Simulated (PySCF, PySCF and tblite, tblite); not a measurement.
# C5H11NO: a path driven as pyramidal inversion, and NMR exchange

Aim: the barrier and rate of pyramidal inversion in C5H11NO (`CN1CCOCC1`), and what it does to NMR lines.

Computed with tblite 0.8.0 (tight binding) and PySCF 2.14.0 (DFT, with response routines of our own); each step states its level. Atoms count from 0 throughout.

## 1. The starting structure

18 atoms, charge 0, multiplicity 1; geometry from: force field or distance geometry start.

Bonds of the start (Å): C0–H7 1.09, C0–H8 1.10, C0–H9 1.09, C0–N1 1.48, C2–C3 1.55, C2–H10 1.09, C2–H11 1.09, C3–H12 1.10, C3–H13 1.09, C3–O4 1.45, C5–C6 1.54, C5–H14 1.09, C5–H15 1.08, C6–H16 1.09, C6–H17 1.10, N1–C2 1.47, N1–C6 1.48, O4–C5 1.44.

## 2. GFN2-xTB relaxation, start minimum

Job settings and geometry (Å):

```
{"job": {"xc": "GFN2-xTB", "basis": "xTB", "kind": "relax"}, "charge": 0, "multiplicity": 1}
C      2.093700    -0.450600    -0.547800
N      0.673300    -0.085400    -0.720100
C      0.359200     1.116200     0.074700
C     -1.145600     1.469200    -0.044100
O     -1.961400     0.367200     0.417700
C     -1.686200    -0.801300    -0.374600
C     -0.198200    -1.192100    -0.276700
H      2.334900    -1.323900    -1.146800
H      2.347200    -0.667000     0.497500
H      2.725900     0.363600    -0.894900
H      0.600000     0.961500     1.126600
H      0.930900     1.968200    -0.293200
H     -1.378600     2.325400     0.608900
H     -1.416900     1.722100    -1.067000
H     -2.309900    -1.603500     0.015500
H     -1.978900    -0.617500    -1.400200
H     -0.024500    -2.075900    -0.894000
H      0.026300    -1.469700     0.767300
```

On the command line:

```bash
> OMP_NUM_THREADS=1 python ens_run.py task.json out
```

The driver reads the study from task.json and runs its stages one after another.

The program printed:

```text
step      E/eV     max force
  0    -634.02527    1.172
  1    -634.08041    0.327
  2    -634.09455    0.314
  3    -634.10942    0.281
  4    -634.12238    0.268
  5    -634.12872    0.161
  6    -634.13164    0.128
  7    -634.13357    0.124
  8    -634.13511    0.113
  9    -634.13634    0.097
 10    -634.13742    0.093
 11    -634.13844    0.085
 12    -634.13937    0.069
 13    -634.14014    0.071
 14    -634.14070    0.062
 15    -634.14111    0.043
 16    -634.14149    0.065
 17    -634.14192    0.069
 18    -634.14246    0.070
 19    -634.14308    0.073
 20    -634.14375    0.068
 21    -634.14444    0.090
 22    -634.14510    0.084
 23    -634.14558    0.044
 24    -634.14586    0.031
 25    -634.14607    0.032
 26    -634.14630    0.041
 27    -634.14658    0.043
 28    -634.14687    0.040
 29    -634.14712    0.040
 30    -634.14733    0.042
 31    -634.14754    0.044
 32    -634.14772    0.030
 33    -634.14787    0.027
 34    -634.14800    0.029
 35    -634.14811    0.030
 36    -634.14821    0.021
 37    -634.14828    0.017
 38    -634.14833    0.017
 39    -634.14837    0.018
 40    -634.14840    0.013
 41    -634.14842    0.007
 42    -634.14842    0.005
 43    -634.14843    0.005
 44    -634.14843    0.005
 45    -634.14843    0.005
 46    -634.14844    0.004
 47    -634.14844    0.003
```

Relaxing gained 0.123 eV and moved the atoms by 0.08 Å on average (rms).

## 3. Relaxed scan, inversion

Job settings and geometry (Å):

```
{"job": {"xc": "GFN2-xTB", "basis": "xTB", "coordinate": [["t", [6, 0, 2, 1], 0.3333333333333333], ["t", [0, 2, 6, 1], 0.3333333333333333], ["t", [2, 6, 0, 1], 0.3333333333333333]], "kind": "drive"}, "charge": 0, "multiplicity": 1}
C      2.054346    -0.433378    -0.594098
N      0.650938    -0.091478    -0.652257
C      0.346941     1.095208     0.128469
C     -1.131438     1.441752    -0.045357
O     -1.960141     0.377650     0.359515
C     -1.659912    -0.784323    -0.377104
C     -0.194956    -1.187184    -0.211703
H      2.233994    -1.300597    -1.227850
H      2.395054    -0.666835     0.427244
H      2.638662     0.403833    -0.973053
H      0.559435     0.937967     1.201865
H      0.961343     1.922489    -0.233098
H     -1.404552     2.297070     0.575054
H     -1.320821     1.679079    -1.103184
H     -2.321914    -1.566214    -0.001070
H     -1.864386    -0.611312    -1.444449
H      0.014746    -2.064595    -0.827216
H     -0.006098    -1.442815     0.847068
```

The program printed:

```text
point  coordinate     E/eV
  0    -26.000     -634.10414
  1    -18.100     -634.00553
  2     -9.500     -633.89903
  3     -0.500     -633.83291
  4      8.800     -633.83730
  5     17.600     -633.90369
  6     25.400     -633.97568
  7     31.800     -633.98463
```

The highest point is number 3, 6.3 kcal/mol above the first.

## 4. Nudged elastic band, leg 1

Changed since step 3:

```diff
@@ -1,2 +1,2 @@
-{"job": {"xc": "GFN2-xTB", "basis": "xTB", "coordinate": [["t", [6, 0, 2, 1], 0.3333333333333333], ["t", [0, 2, 6, 1], 0.3333333333333333], ["t", [2, 6, 0, 1], 0.3333333333333333]], "kind": "drive"}, "charge": 0, "multiplicity": 1}
+{"job": {"xc": "GFN2-xTB", "basis": "xTB", "kind": "neb"}, "charge": 0, "multiplicity": 1}
 C      2.054346    -0.433378    -0.594098
```

The program printed:

```text
image   E - E0 / eV
  0       0.0000
  1       0.0865
  2       0.3254
  3       0.2417
  4       0.1596
  5       0.1094
  6       0.0646
```

The highest point is number 2, 7.5 kcal/mol above the first.

## 5. Saddle search, leg 1

Job settings and geometry (Å):

```
{"job": {"xc": "GFN2-xTB", "basis": "xTB", "kind": "saddle"}, "charge": 0, "multiplicity": 1}
C      1.955115    -0.372398    -0.610447
N      0.746735    -0.197266     0.131878
C      0.334962     1.060193     0.684756
C     -1.029881     1.444069     0.092161
O     -1.982117     0.424908     0.312434
C     -1.565567    -0.805072    -0.242230
C     -0.212184    -1.243052     0.339538
H      1.821169    -1.145039    -1.369913
H      2.805648    -0.665333     0.026700
H      2.220858     0.555686    -1.120615
H      0.228670     0.976005     1.779404
H      1.073145     1.831108     0.464255
H     -1.435206     2.341034     0.563845
H     -0.916758     1.618201    -0.989798
H     -2.354431    -1.522061    -0.008421
H     -1.472559    -0.706368    -1.335677
H      0.122948    -2.164243    -0.136850
H     -0.340547    -1.430373     1.418979
```

The program printed:

```text
step      E/eV     max force
  0    -633.82306   0.0348
  1    -633.82589   0.0164
  2    -633.82594   0.0073
  3    -633.82604   0.0308
  4    -633.82609   0.0024
  5    -633.71776   1.4403
  6    -633.82543   0.3266
  7    -633.82945   0.0508
  8    -633.82960   0.0046
  9    -633.82965   0.0058
 10    -633.82977   0.0139
 11    -633.82983   0.0873
 12    -633.83002   0.0218
 13    -633.83007   0.0411
 14    -633.83012   0.0041
lowest wavenumbers (cm-1): -245.8 73.2 200.1 205.4 372.6 377.2
```

Point group C1; 1 imaginary mode, 246i cm⁻¹, carried by N1, C0, H9, H8. Steps downhill from it reached both ends.

## 6. Shieldings, start: BHandHLYP/pcSseg-1

Job settings and geometry (Å):

```
{"job": {"kind": "nmr", "xc": "BHandHLYP", "basis": "pcSseg-1", "pop": false}, "charge": 0, "multiplicity": 1}
C      2.054346    -0.433378    -0.594098
N      0.650938    -0.091478    -0.652257
C      0.346941     1.095208     0.128469
C     -1.131438     1.441752    -0.045357
O     -1.960141     0.377650     0.359515
C     -1.659912    -0.784323    -0.377104
C     -0.194956    -1.187184    -0.211703
H      2.233994    -1.300597    -1.227850
H      2.395054    -0.666835     0.427244
H      2.638662     0.403833    -0.973053
H      0.559435     0.937967     1.201865
H      0.961343     1.922489    -0.233098
H     -1.404552     2.297070     0.575054
H     -1.320821     1.679079    -1.103184
H     -2.321914    -1.566214    -0.001070
H     -1.864386    -0.611312    -1.444449
H      0.014746    -2.064595    -0.827216
H     -0.006098    -1.442815     0.847068
```

The program printed:

```text
coarse grid: 14400 points
cycle   1  E = -326.7593196865  dE =  1.147e+00  |g| = 5.465e-01  |ddm| = 3.606e+00
cycle   2  E = -326.7653805405  dE = -6.061e-03  |g| = 5.669e-01  |ddm| = 7.826e-01
cycle   3  E = -326.8200846676  dE = -5.470e-02  |g| = 6.362e-02  |ddm| = 4.501e-01
cycle   4  E = -326.8208161693  dE = -7.315e-04  |g| = 1.446e-02  |ddm| = 4.953e-02
cycle   5  E = -326.8208605173  dE = -4.435e-05  |g| = 6.166e-03  |ddm| = 1.978e-02
cycle   6  E = -326.8208693241  dE = -8.807e-06  |g| = 1.303e-03  |ddm| = 6.690e-03
final grid: 137336 points
cycle   7  E = -326.8656776389  dE = -2.287e-05  |g| = 3.920e-03  |ddm| = 1.499e-02
cycle   8  E = -326.8656779785  dE = -3.397e-07  |g| = 3.863e-03  |ddm| = 6.511e-03
cycle   9  E = -326.8656811912  dE = -3.213e-06  |g| = 4.179e-04  |ddm| = 3.175e-03
cycle  10  E = -326.8656812216  dE = -3.037e-08  |g| = 1.521e-04  |ddm| = 4.097e-04
cycle  11  E = -326.8656812264  dE = -4.821e-09  |g| = 2.183e-05  |ddm| = 1.524e-04
cycle  12  E = -326.8656812265  dE = -9.845e-11  |g| = 9.046e-06  |ddm| = 2.654e-05
converged SCF energy = -326.8656812265

GIAO shielding tensors (ppm)
atom      isotropic    diamagn.    paramagn.     s11        s22        s33       span
  0 C      138.572     244.744    -106.172    114.871    115.616    185.228     70.357
  1 N      216.704     324.830    -108.126    202.539    223.258    224.315     21.776
  2 C      128.482     248.678    -120.196    109.696    124.476    151.273     41.577
  3 C      116.865     242.778    -125.913     96.669    104.727    149.198     52.529
  4 O      300.373     396.648     -96.274    248.391    308.440    344.289     95.899
  5 C      116.877     242.689    -125.813     96.683    104.737    149.210     52.527
  6 C      128.483     248.598    -120.115    109.691    124.489    151.269     41.578
  7 H       29.500      29.809      -0.309     25.188     26.936     36.375     11.188
  8 H       30.030      30.069      -0.039     26.526     27.437     36.128      9.602
  9 H       29.501      29.837      -0.336     25.191     26.937     36.375     11.185
 10 H       29.924      32.144      -2.221     26.184     28.692     34.895      8.711
 11 H       29.698      31.909      -2.211     25.767     28.131     35.197      9.430
 12 H       28.115      28.736      -0.621     23.554     26.975     33.815     10.261
 13 H       28.272      29.753      -1.482     23.534     27.601     33.680     10.146
 14 H       28.116      28.651      -0.535     23.555     26.976     33.817     10.262
 15 H       28.275      29.694      -1.419     23.537     27.605     33.682     10.145
 16 H       29.697      31.798      -2.101     25.765     28.130     35.197      9.431
 17 H       29.924      32.071      -2.147     26.185     28.693     34.895      8.711
```

It took 16 s on 1 thread of Arm Neoverse V2, shared host; peak memory 0.8 GiB.

This run: HOMO -7.68 eV, LUMO 2.26 eV; dipole 1.48 D.

## 7. Shieldings, saddle of leg 1: BHandHLYP/pcSseg-1

Job settings and geometry (Å):

```
{"job": {"kind": "nmr", "xc": "BHandHLYP", "basis": "pcSseg-1", "pop": false}, "charge": 0, "multiplicity": 1}
C      1.978629    -0.367854    -0.579457
N      0.741500    -0.212512     0.117722
C      0.346470     1.050651     0.673224
C     -1.032233     1.446132     0.124107
O     -1.982721     0.428206     0.352936
C     -1.588099    -0.784832    -0.250932
C     -0.227897    -1.253746     0.288558
H      2.051947    -1.384337    -0.960050
H      2.839615    -0.188922     0.079772
H      2.056723     0.321391    -1.431340
H      0.277327     0.981028     1.772056
H      1.081922     1.812978     0.415659
H     -1.416653     2.336751     0.624244
H     -0.952927     1.639763    -0.957618
H     -2.374081    -1.506540    -0.021661
H     -1.521890    -0.649556    -1.342323
H      0.089322    -2.153645    -0.238884
H     -0.346309    -1.494537     1.359394
```

The program printed:

```text
coarse grid: 14400 points
cycle   1  E = -326.7461662121  dE =  1.168e+00  |g| = 5.459e-01  |ddm| = 3.624e+00
cycle   2  E = -326.7487085459  dE = -2.542e-03  |g| = 5.820e-01  |ddm| = 7.945e-01
cycle   3  E = -326.8070471556  dE = -5.834e-02  |g| = 5.694e-02  |ddm| = 4.599e-01
cycle   4  E = -326.8076425776  dE = -5.954e-04  |g| = 1.491e-02  |ddm| = 4.610e-02
cycle   5  E = -326.8076878552  dE = -4.528e-05  |g| = 6.090e-03  |ddm| = 1.784e-02
cycle   6  E = -326.8076962228  dE = -8.368e-06  |g| = 1.200e-03  |ddm| = 7.146e-03
final grid: 137336 points
cycle   7  E = -326.8522308832  dE = -2.086e-05  |g| = 3.946e-03  |ddm| = 1.473e-02
cycle   8  E = -326.8522310736  dE = -1.904e-07  |g| = 3.967e-03  |ddm| = 7.541e-03
cycle   9  E = -326.8522344967  dE = -3.423e-06  |g| = 3.767e-04  |ddm| = 3.615e-03
cycle  10  E = -326.8522345218  dE = -2.506e-08  |g| = 1.365e-04  |ddm| = 3.786e-04
cycle  11  E = -326.8522345256  dE = -3.847e-09  |g| = 2.502e-05  |ddm| = 1.458e-04
cycle  12  E = -326.8522345257  dE = -1.190e-10  |g| = 9.601e-06  |ddm| = 2.837e-05
converged SCF energy = -326.8522345257

GIAO shielding tensors (ppm)
atom      isotropic    diamagn.    paramagn.     s11        s22        s33       span
  0 C      142.811     241.479     -98.668    112.068    129.596    186.769     74.701
  1 N      261.503     332.492     -70.988    199.519    270.131    314.860    115.341
  2 C      135.197     244.759    -109.562    123.879    128.537    153.176     29.298
  3 C      117.231     244.109    -126.877     99.374    108.657    143.662     44.288
  4 O      300.862     396.430     -95.568    251.312    308.721    342.552     91.240
  5 C      115.770     244.327    -128.557     98.709    108.394    140.207     41.498
  6 C      131.240     244.404    -113.164    116.715    125.600    151.404     34.689
  7 H       29.599      29.943      -0.344     25.918     27.213     35.666      9.748
  8 H       28.904      28.798       0.106     23.652     26.628     36.433     12.781
  9 H       28.802      29.917      -1.115     23.303     27.081     36.022     12.718
 10 H       28.815      30.366      -1.551     23.963     27.602     34.879     10.917
 11 H       29.718      31.327      -1.609     25.591     28.706     34.856      9.265
 12 H       28.378      29.041      -0.663     23.880     27.258     33.996     10.116
 13 H       28.467      30.599      -2.132     23.629     28.228     33.543      9.914
 14 H       28.394      29.121      -0.728     23.975     27.273     33.933      9.958
 15 H       28.563      30.646      -2.083     23.864     28.265     33.560      9.696
 16 H       29.702      31.464      -1.762     25.822     28.739     34.545      8.722
 17 H       28.620      30.304      -1.684     23.632     27.423     34.806     11.174
```

Run time: 16 s. Hardware: 1 thread of Arm Neoverse V2, shared host; peak memory 0.97 GiB.

This run: HOMO -6.58 eV, LUMO 2.13 eV; dipole 1.81 D.

## 8. Shieldings, end: BHandHLYP/pcSseg-1

Job settings and geometry (Å):

```
{"job": {"kind": "nmr", "xc": "BHandHLYP", "basis": "pcSseg-1", "pop": false}, "charge": 0, "multiplicity": 1}
C      1.666490    -0.342556    -0.957564
N      0.869998    -0.354201     0.250918
C      0.402842     0.956832     0.671433
C     -0.797009     1.452651    -0.147088
O     -1.857806     0.520099    -0.113862
C     -1.440601    -0.741981    -0.592607
C     -0.253135    -1.276964     0.219190
H      2.035137    -1.352135    -1.136700
H      2.522455     0.312708    -0.798531
H      1.134788    -0.004191    -1.857716
H      0.099259     0.870058     1.719670
H      1.225597     1.670260     0.601685
H     -1.195035     2.377941     0.272571
H     -0.495265     1.636217    -1.190470
H     -2.303998    -1.402267    -0.496194
H     -1.169134    -0.665207    -1.657388
H      0.079429    -2.233686    -0.186787
H     -0.576698    -1.426449     1.254304
```

The program printed:

```text
coarse grid: 14400 points
cycle   1  E = -326.7496536060  dE =  1.128e+00  |g| = 5.583e-01  |ddm| = 3.601e+00
cycle   2  E = -326.7546017385  dE = -4.948e-03  |g| = 5.832e-01  |ddm| = 8.197e-01
cycle   3  E = -326.8128356202  dE = -5.823e-02  |g| = 6.480e-02  |ddm| = 4.601e-01
cycle   4  E = -326.8135956821  dE = -7.601e-04  |g| = 1.489e-02  |ddm| = 4.941e-02
cycle   5  E = -326.8136451768  dE = -4.949e-05  |g| = 5.613e-03  |ddm| = 2.053e-02
cycle   6  E = -326.8136527228  dE = -7.546e-06  |g| = 1.326e-03  |ddm| = 6.444e-03
final grid: 137336 points
cycle   7  E = -326.8583285710  dE = -2.568e-05  |g| = 3.846e-03  |ddm| = 1.695e-02
cycle   8  E = -326.8583290825  dE = -5.115e-07  |g| = 3.693e-03  |ddm| = 6.456e-03
cycle   9  E = -326.8583320311  dE = -2.949e-06  |g| = 3.935e-04  |ddm| = 3.035e-03
cycle  10  E = -326.8583320558  dE = -2.473e-08  |g| = 1.672e-04  |ddm| = 3.955e-04
cycle  11  E = -326.8583320614  dE = -5.523e-09  |g| = 2.575e-05  |ddm| = 1.563e-04
cycle  12  E = -326.8583320615  dE = -1.334e-10  |g| = 6.898e-06  |ddm| = 2.636e-05
converged SCF energy = -326.8583320615

GIAO shielding tensors (ppm)
atom      isotropic    diamagn.    paramagn.     s11        s22        s33       span
  0 C      146.261     245.348     -99.087    117.095    138.111    183.578     66.483
  1 N      239.252     322.996     -83.744    199.096    255.616    263.043     63.946
  2 C      131.542     245.804    -114.261    120.875    124.813    148.939     28.063
  3 C      125.258     245.348    -120.090     98.796    108.864    168.116     69.320
  4 O      300.372     396.684     -96.312    252.699    308.761    339.657     86.958
  5 C      125.274     245.237    -119.963     98.791    108.913    168.119     69.328
  6 C      131.575     245.706    -114.131    120.991    124.862    148.872     27.881
  7 H       29.598      29.961      -0.364     25.468     27.132     36.192     10.724
  8 H       29.597      29.993      -0.397     25.467     27.137     36.186     10.719
  9 H       28.820      30.949      -2.129     24.158     27.954     34.349     10.192
 10 H       28.569      30.876      -2.307     23.936     27.336     34.434     10.498
 11 H       29.642      31.367      -1.725     25.488     28.446     34.993      9.505
 12 H       28.635      29.355      -0.720     24.139     27.152     34.614     10.474
 13 H       28.039      30.704      -2.665     24.111     27.861     32.145      8.034
 14 H       28.636      29.239      -0.603     24.140     27.152     34.617     10.477
 15 H       28.041      30.619      -2.578     24.120     27.862     32.141      8.022
 16 H       29.640      31.244      -1.604     25.480     28.441     34.998      9.518
 17 H       28.570      30.788      -2.218     23.944     27.335     34.432     10.488
```

Wall time 16 s (1 thread of Arm Neoverse V2, shared host); peak memory 0.81 GiB.

This run: HOMO -7.07 eV, LUMO 2.08 eV; dipole 1.38 D.

## 9. Barriers, rates and exchange

Job settings and geometry (Å):

```
{"job": {"smiles": "CN1CCOCC1", "charge": 0, "mult": 1, "motion": "inversion", "what": "nitrogen in a ring", "atoms": [1], "drives": [{"terms": [["t", [6, 0, 2, 1], 0.3333333333333333], ["t", [0, 2, 6, 1], 0.3333333333333333], ["t", [2, 6, 0, 1], 0.3333333333333333]], "neg": true, "n": 8}], "study": "path", "level": {"kind": "nmr", "xc": "BHandHLYP", "basis": "pcSseg-1"}, "fields": [400, 500, 900], "first": 0, "seed": 77, "kind": "path"}, "charge": 0, "multiplicity": 1}
C      2.054346    -0.433378    -0.594098
N      0.650938    -0.091478    -0.652257
C      0.346941     1.095208     0.128469
C     -1.131438     1.441752    -0.045357
O     -1.960141     0.377650     0.359515
C     -1.659912    -0.784323    -0.377104
C     -0.194956    -1.187184    -0.211703
H      2.233994    -1.300597    -1.227850
H      2.395054    -0.666835     0.427244
H      2.638662     0.403833    -0.973053
H      0.559435     0.937967     1.201865
H      0.961343     1.922489    -0.233098
H     -1.404552     2.297070     0.575054
H     -1.320821     1.679079    -1.103184
H     -2.321914    -1.566214    -0.001070
H     -1.864386    -0.611312    -1.444449
H      0.014746    -2.064595    -0.827216
H     -0.006098    -1.442815     0.847068
```

The program printed:

```text
stationary points (kcal/mol above the start)
  n  kind          group   xTB      DFT    lowest mode
  0  minimum      Cs       0.00     0.00     154.1
  1  saddle       C1       7.34     8.54    -245.8
  2  minimum      Cs       1.49     4.16     168.7

GFN2-xTB energies: T/K, barrier G, reaction G (kcal/mol), k forward, k back (1/s)
 150.00     6.28     1.71    4.5e+03   1.38e+06
 200.00     6.26     1.71   1.21e+06   8.94e+07
 250.00     6.26     1.72   3.52e+07   1.12e+09
 298.15     6.27     1.72   3.14e+08   5.75e+09
 350.00     6.30     1.73   1.69e+09   2.03e+10
 400.00     6.35     1.74   5.66e+09   5.02e+10
 500.00     6.48     1.74   3.08e+10   1.78e+11

BHandHLYP/pcSseg-1 + D3(BJ) energies: T/K, barrier G, reaction G (kcal/mol), k forward, k back (1/s)
 150.00     7.47     4.38       80.6   1.92e+08
 200.00     7.46     4.38   5.92e+04   3.63e+09
 250.00     7.46     4.39   3.16e+06   2.16e+10
 298.15     7.47     4.39   4.15e+07   6.89e+10
 350.00     7.50     4.40   3.01e+08   1.68e+11
 400.00     7.55     4.41   1.25e+09    3.2e+11
 500.00     7.68     4.41   9.21e+09   7.82e+11
```

Barriers by level (kcal/mol; entropies in cal/(mol K)). Zero-point and thermal terms come from xTB in every row. ΔG‡ leaves symmetry out; the rate counts equivalent paths (a factor of 2); effective ΔG‡, where given, is the barrier that would give that rate by Eyring's equation alone:

```csv
level,ΔE‡,with zero-point,ΔH‡,ΔS‡,ΔG‡ (298 K),ΔE of reaction,k at 298 K (1/s),effective ΔG‡
GFN2-xTB,7.34,6.38,6.33,0.2,6.27,1.49,3.1e+08,5.86
BHandHLYP/pcSseg-1 + D3(BJ),8.54,7.58,7.53,0.2,7.47,4.16,4.2e+07,7.06
```

Sites that the driver pairs across this motion, and where their lines would merge (no couplings; faster rotations or exchange between molecules can average them sooner):

```csv
nucleus,sites: shielding (ppm),proton frequency (MHz),spread (Hz),coalescence (K),lines at 298 K
15N,N1: 216.7; N1 (end): 239.3,900,2058,not given,–
13C,"C3, C5: 116.9; C3, C5 (end): 125.3",900,1900,not given,–
13C,C0: 138.6; C0 (end): 146.3,900,1741,not given,–
1H,"H10, H17: 29.92; H10, H17 (end): 28.57",900,1219,not given,–
13C,"C2, C6: 128.5; C2, C6 (end): 131.6",900,696,not given,–
1H,"H12, H14: 28.11; H12, H14 (end): 28.64",900,468,not given,–
1H,"H7, H8, H9: 29.68; H7, H8, H9 (end): 29.34",900,305,not given,–
1H,"H13, H15: 28.27; H13, H15 (end): 28.04",900,210,not given,–
```

A dash: the driver gave no coalescence for this row (it judged the minor form too scarce).

Rows that set an atom against itself at the end compare its shielding in the two forms.

## 10. What came out

| quantity | value |
| --- | --- |
| barrier (BHandHLYP/pcSseg-1 + D3(BJ)) | ΔE‡ 8.5, ΔG‡(298 K) 7.5 kcal/mol |
| barrier (GFN2-xTB) | ΔE‡ 7.3 kcal/mol |
| rate at 298 K | 4.2e+07 s⁻¹ |
| end of the path | 4.2 kcal/mol from the start |

The barrier is 8.5 kcal/mol at the DFT level (xTB: 7.3); with thermal terms and the count of paths the DFT value gives a rate of 4.2e+07 s⁻¹ at 298 K. An error of 1.4 kcal/mol changes that rate tenfold.
